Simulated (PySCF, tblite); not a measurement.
# C₅H₇FO₃: a rotation path, then NMR shifts on frames, part 2 of 2

tblite 0.8.0 and PySCF 2.14.0. Atoms count from 0.

## Step 5: Shielding tensors: image 4, PBE0/pcSseg-1

What the job is given:

```
{"job": {"kind": "nmr", "xc": "PBE0", "basis": "pcSseg-1", "pop": false}, "charge": 0, "multiplicity": 1}
O     -1.427400     2.862300    -0.235600
C     -1.054600     1.734600    -0.140700
O     -1.859500     0.785800     0.335000
C     -1.352800    -0.519400     0.588900
C     -0.424100    -0.955800    -0.532900
C      0.689400     0.083900    -0.657000
C      1.834400    -0.108400     0.367000
F      1.684200    -1.261600     1.092100
O      0.195000     1.418100    -0.521800
H     -0.831500    -0.525000     1.553100
H     -2.235300    -1.158200     0.656100
H     -0.981500    -1.001700    -1.469600
H     -0.007600    -1.938800    -0.321600
H      1.110200     0.049800    -1.669300
H      2.803100    -0.178300    -0.134700
H      1.850400     0.721700     1.079600
```

Method: GIAO PBE0/pcSseg-1 NMR shielding, non-relativistic, gas phase.

The log of the run:

```text
coarse grid: 14120 points
cycle   1  E = -519.3421957161  dE =  1.679e+00  |g| = 1.091e+00  |ddm| = 3.528e+00
cycle   2  E = -518.9007611296  dE =  4.414e-01  |g| = 1.907e+00  |ddm| = 1.828e+00
cycle   3  E = -519.5329437495  dE = -6.322e-01  |g| = 3.319e-01  |ddm| = 1.332e+00
cycle   4  E = -519.5519500200  dE = -1.901e-02  |g| = 9.121e-02  |ddm| = 2.449e-01
cycle   5  E = -519.5532407374  dE = -1.291e-03  |g| = 1.732e-02  |ddm| = 5.032e-02
cycle   6  E = -519.5533038691  dE = -6.313e-05  |g| = 6.174e-03  |ddm| = 1.650e-02
cycle   7  E = -519.5533116921  dE = -7.823e-06  |g| = 1.186e-03  |ddm| = 4.656e-03
final grid: 138872 points
cycle   8  E = -519.6474087391  dE = -3.986e-05  |g| = 1.532e-02  |ddm| = 3.178e-02
cycle   9  E = -519.6473574350  dE =  5.130e-05  |g| = 2.280e-02  |ddm| = 2.313e-02
cycle  10  E = -519.6474505379  dE = -9.310e-05  |g| = 2.486e-03  |ddm| = 1.426e-02
cycle  11  E = -519.6474516067  dE = -1.069e-06  |g| = 4.548e-04  |ddm| = 1.592e-03
cycle  12  E = -519.6474516396  dE = -3.286e-08  |g| = 1.382e-04  |ddm| = 3.693e-04
cycle  13  E = -519.6474516433  dE = -3.686e-09  |g| = 2.996e-05  |ddm| = 1.105e-04
cycle  14  E = -519.6474516434  dE = -1.712e-10  |g| = 8.488e-06  |ddm| = 3.058e-05
converged SCF energy = -519.6474516434

GIAO shielding tensors (ppm)
atom      isotropic    diamagn.    paramagn.     s11        s22        s33       span
  0 O       -0.171     396.119    -396.290   -148.536   -115.445    263.469    412.005
  1 C       37.878     244.800    -206.922    -57.863     64.906    106.592    164.454
  2 O      186.655     395.297    -208.642     60.945    241.246    257.775    196.830
  3 C      119.943     246.553    -126.610     92.866    106.187    160.776     67.910
  4 C      163.439     250.999     -87.561    151.334    167.059    171.923     20.590
  5 C      109.541     247.267    -137.726     84.868     98.448    145.306     60.437
  6 C       97.584     240.622    -143.038     64.751     82.532    145.470     80.719
  7 F      428.685     473.857     -45.173    380.562    403.714    501.778    121.217
  8 O      173.629     398.883    -225.255     55.786    204.175    260.925    205.139
  9 H       27.251      30.339      -3.087     23.095     27.290     31.370      8.275
 10 H       27.291      28.557      -1.266     22.365     26.768     32.740     10.375
 11 H       29.717      30.800      -1.083     25.336     27.365     36.450     11.114
 12 H       29.533      30.706      -1.172     24.696     29.070     34.834     10.139
 13 H       26.736      30.603      -3.867     23.357     25.201     31.651      8.294
 14 H       26.502      27.669      -1.167     21.985     26.860     30.662      8.676
 15 H       26.662      28.565      -1.903     22.861     27.502     29.624      6.763
```

It took 29 s on 1 thread of Arm Neoverse V1, shared host; peak memory 0.85 GiB.

Key values: δ C1 149.0, C6 89.3, C5 77.4, C3 67.0, H14 5.21, H15 5.05 ppm.

## Step 6: Nuclear shieldings: image 6, PBE0/pcSseg-1

What the job is given:

```
{"job": {"kind": "nmr", "xc": "PBE0", "basis": "pcSseg-1", "pop": false}, "charge": 0, "multiplicity": 1}
O     -1.374300     2.879900    -0.329600
C     -1.022000     1.749700    -0.196800
O     -1.847300     0.832400     0.307200
C     -1.367700    -0.471600     0.614600
C     -0.443300    -0.965600    -0.485200
C      0.684800     0.051100    -0.656100
C      1.821800    -0.118600     0.374000
F      1.992500    -1.437800     0.698400
O      0.223700     1.398600    -0.562000
H     -0.852800    -0.447300     1.582200
H     -2.261600    -1.092100     0.702400
H     -1.001400    -1.045100    -1.419500
H     -0.033600    -1.943200    -0.238000
H      1.102500    -0.039600    -1.666500
H      2.771000     0.236700    -0.035800
H      1.600100     0.421500     1.299300
```

Level: GIAO PBE0/pcSseg-1 NMR shielding, non-relativistic, gas phase.

The log of the run:

```text
coarse grid: 14120 points
cycle   1  E = -519.3451421572  dE =  1.681e+00  |g| = 1.088e+00  |ddm| = 3.532e+00
cycle   2  E = -518.9010199823  dE =  4.441e-01  |g| = 1.909e+00  |ddm| = 1.827e+00
cycle   3  E = -519.5348742731  dE = -6.339e-01  |g| = 3.336e-01  |ddm| = 1.331e+00
cycle   4  E = -519.5540739575  dE = -1.920e-02  |g| = 9.075e-02  |ddm| = 2.440e-01
cycle   5  E = -519.5553489938  dE = -1.275e-03  |g| = 1.752e-02  |ddm| = 5.009e-02
cycle   6  E = -519.5554136393  dE = -6.465e-05  |g| = 6.155e-03  |ddm| = 1.669e-02
cycle   7  E = -519.5554213792  dE = -7.740e-06  |g| = 1.209e-03  |ddm| = 4.653e-03
final grid: 138872 points
cycle   8  E = -519.6493844051  dE = -3.866e-05  |g| = 1.543e-02  |ddm| = 2.956e-02
cycle   9  E = -519.6493329099  dE =  5.150e-05  |g| = 2.290e-02  |ddm| = 2.334e-02
cycle  10  E = -519.6494268708  dE = -9.396e-05  |g| = 2.490e-03  |ddm| = 1.437e-02
cycle  11  E = -519.6494279413  dE = -1.071e-06  |g| = 4.768e-04  |ddm| = 1.609e-03
cycle  12  E = -519.6494279780  dE = -3.664e-08  |g| = 1.336e-04  |ddm| = 3.796e-04
cycle  13  E = -519.6494279814  dE = -3.467e-09  |g| = 2.977e-05  |ddm| = 1.104e-04
cycle  14  E = -519.6494279816  dE = -1.762e-10  |g| = 6.359e-06  |ddm| = 3.025e-05
converged SCF energy = -519.6494279816

GIAO shielding tensors (ppm)
atom      isotropic    diamagn.    paramagn.     s11        s22        s33       span
  0 O       -3.271     395.995    -399.266   -152.009   -121.742    263.937    415.946
  1 C       37.640     244.634    -206.995    -58.391     64.220    107.089    165.480
  2 O      186.224     395.226    -209.002     61.615    240.497    256.560    194.945
  3 C      122.011     246.711    -124.700     93.109    106.465    166.460     73.351
  4 C      164.190     251.679     -87.488    152.189    167.551    172.831     20.643
  5 C      110.692     246.808    -136.117     84.178     97.369    150.529     66.352
  6 C      102.604     242.169    -139.565     68.784     80.653    158.375     89.590
  7 F      428.627     472.808     -44.181    387.261    408.793    489.826    102.566
  8 O      184.821     398.652    -213.831     62.532    232.716    259.215    196.684
  9 H       27.272      30.454      -3.182     23.373     26.850     31.593      8.219
 10 H       27.324      28.531      -1.207     22.335     26.709     32.929     10.594
 11 H       29.743      30.967      -1.224     25.283     27.478     36.468     11.185
 12 H       29.455      30.809      -1.354     24.436     29.084     34.847     10.411
 13 H       26.718      30.449      -3.731     23.735     24.907     31.513      7.778
 14 H       26.525      27.777      -1.252     22.392     26.916     30.268      7.876
 15 H       27.068      29.192      -2.124     23.594     27.854     29.755      6.160
```

Run time: 27 s. Hardware: 1 thread of Arm Neoverse V1, shared host; peak memory 0.94 GiB.

This run: δ C1 149.3, C6 84.3, C5 76.2, C3 64.9, H14 5.19, H13 5.00 ppm.

## Step 7: Shielding tensors: image 8, PBE0/pcSseg-1

What the job is given:

```
{"job": {"kind": "nmr", "xc": "PBE0", "basis": "pcSseg-1", "pop": false}, "charge": 0, "multiplicity": 1}
O     -1.264800     2.892900    -0.376500
C     -0.932900     1.756600    -0.241500
O     -1.698600     0.909200     0.445700
C     -1.334100    -0.451200     0.658400
C     -0.479300    -0.981200    -0.481500
C      0.676700    -0.008600    -0.700900
C      1.741800    -0.084900     0.403900
F      2.284000    -1.341900     0.423500
O      0.214200     1.333100    -0.799800
H     -0.808700    -0.525200     1.617800
H     -2.279200    -0.993300     0.740700
H     -1.077700    -1.038700    -1.393000
H     -0.093300    -1.971500    -0.245700
H      1.170300    -0.215400    -1.658700
H      2.549500     0.623400     0.199000
H      1.324300     0.105700     1.397100
```

Method: GIAO PBE0/pcSseg-1 NMR shielding, non-relativistic, gas phase.

The log of the run:

```text
coarse grid: 14120 points
cycle   1  E = -519.3478166710  dE =  1.689e+00  |g| = 1.091e+00  |ddm| = 3.535e+00
cycle   2  E = -518.8971788964  dE =  4.506e-01  |g| = 1.919e+00  |ddm| = 1.852e+00
cycle   3  E = -519.5385916405  dE = -6.414e-01  |g| = 3.334e-01  |ddm| = 1.346e+00
cycle   4  E = -519.5577379453  dE = -1.915e-02  |g| = 9.185e-02  |ddm| = 2.451e-01
cycle   5  E = -519.5590442384  dE = -1.306e-03  |g| = 1.766e-02  |ddm| = 5.070e-02
cycle   6  E = -519.5591100266  dE = -6.579e-05  |g| = 6.143e-03  |ddm| = 1.679e-02
cycle   7  E = -519.5591176773  dE = -7.651e-06  |g| = 1.256e-03  |ddm| = 4.641e-03
final grid: 138872 points
cycle   8  E = -519.6517702692  dE = -4.089e-05  |g| = 1.567e-02  |ddm| = 3.129e-02
cycle   9  E = -519.6517172948  dE =  5.297e-05  |g| = 2.324e-02  |ddm| = 2.400e-02
cycle  10  E = -519.6518143348  dE = -9.704e-05  |g| = 2.529e-03  |ddm| = 1.479e-02
cycle  11  E = -519.6518154420  dE = -1.107e-06  |g| = 4.860e-04  |ddm| = 1.646e-03
cycle  12  E = -519.6518154802  dE = -3.819e-08  |g| = 1.403e-04  |ddm| = 3.999e-04
cycle  13  E = -519.6518154840  dE = -3.792e-09  |g| = 3.344e-05  |ddm| = 1.187e-04
cycle  14  E = -519.6518154843  dE = -2.185e-10  |g| = 8.951e-06  |ddm| = 3.371e-05
converged SCF energy = -519.6518154843

GIAO shielding tensors (ppm)
atom      isotropic    diamagn.    paramagn.     s11        s22        s33       span
  0 O       -1.455     396.062    -397.517   -149.802   -118.186    263.623    413.425
  1 C       38.289     244.858    -206.568    -58.032     65.577    107.323    165.355
  2 O      189.856     395.043    -205.187     63.740    247.759    258.070    194.330
  3 C      122.425     246.023    -123.599     92.791    104.011    170.473     77.682
  4 C      163.599     251.716     -88.117    153.471    165.455    171.871     18.400
  5 C      111.194     247.175    -135.981     87.751     94.754    151.077     63.326
  6 C      104.445     244.142    -139.697     71.230     79.711    162.394     91.164
  7 F      431.241     471.649     -40.408    394.487    429.692    469.543     75.056
  8 O      184.578     398.290    -213.711     67.017    238.859    247.859    180.842
  9 H       27.041      30.281      -3.240     23.460     26.245     31.419      7.959
 10 H       27.221      28.299      -1.078     22.316     26.452     32.894     10.578
 11 H       29.610      30.788      -1.178     25.231     27.345     36.255     11.024
 12 H       29.781      30.720      -0.938     25.327     28.662     35.356     10.029
 13 H       26.953      30.285      -3.332     23.714     25.738     31.407      7.694
 14 H       26.732      28.384      -1.652     22.562     27.584     30.049      7.486
 15 H       27.020      29.878      -2.858     23.654     28.059     29.346      5.692
```

Wall time 27 s (1 thread of Arm Neoverse V1, shared host); peak memory 0.86 GiB.

Key values: δ C1 148.6, C6 82.5, C5 75.7, C3 64.5, H14 4.99, H13 4.76 ppm.

## Step 8: Run by run: NMR shifts

Shifts (ppm) of some atoms, chosen among heavy atoms and hydrogens apart, with basis size and wall time:

| frame | C6 | H15 | H13 | O0 | O8 | O2 | F7 | functions | time |
| --- | --- | --- | --- | --- | --- | --- | --- | --- | --- |
| image 0 | 92.4 | 5.40 | 4.42 | 334.0 | 158.8 | 146.4 | -264.7 | 188 | 35 s |
| image 2 | 92.5 | 5.39 | 4.71 | 333.8 | 166.0 | 148.0 | -263.0 | 188 | 27 s |
| image 4 | 89.3 | 5.05 | 4.98 | 336.2 | 162.5 | 149.4 | -257.7 | 188 | 29 s |
| image 6 | 84.3 | 4.65 | 5.00 | 339.4 | 151.3 | 149.9 | -257.7 | 188 | 27 s |
| image 8 | 82.5 | 4.70 | 4.76 | 337.5 | 151.5 | 146.2 | -260.3 | 188 | 27 s |

## Step 9: Summary of results

The summary covers parts 1 to 2.

```
                                         quantity                                         value
                         lowest and highest image                           -0.050 and 0.045 eV
  ¹³C shifts against TMS (PBE0/pcSseg-1, image 0)             149.6, 92.4, 78.3, 67.0, 26.2 ppm
   ¹H shifts against TMS (PBE0/pcSseg-1, image 0)  5.40, 4.94, 4.72, 4.42, 4.36, 2.28, 1.83 ppm
  ¹⁷O shifts against H2O (PBE0/pcSseg-1, image 0)                       334.0, 158.8, 146.4 ppm
¹⁹F shifts against CFCl3 (PBE0/pcSseg-1, image 0)                                    -264.7 ppm
            surface potential, least and greatest                            -2.11 V and 1.59 V
                         range of the shift of O8                            151.3 to 166.0 ppm
```

The band dips 1.2 kcal/mol below its start, so the start is not the lowest point of the turn; from the lowest image the climb to the highest is 2.2 kcal/mol (GFN2-xTB, rough). Shifts at one fixed geometry are not the observed spectrum, which averages over the motion. In the first frame run (image 0): The widest tensor belongs to O0: span 412 ppm, with a paramagnetic part of -394 ppm. Across the 5 runs the shift of O8 moves most, between 151.3 (image 6) and 166.0 ppm (image 2).
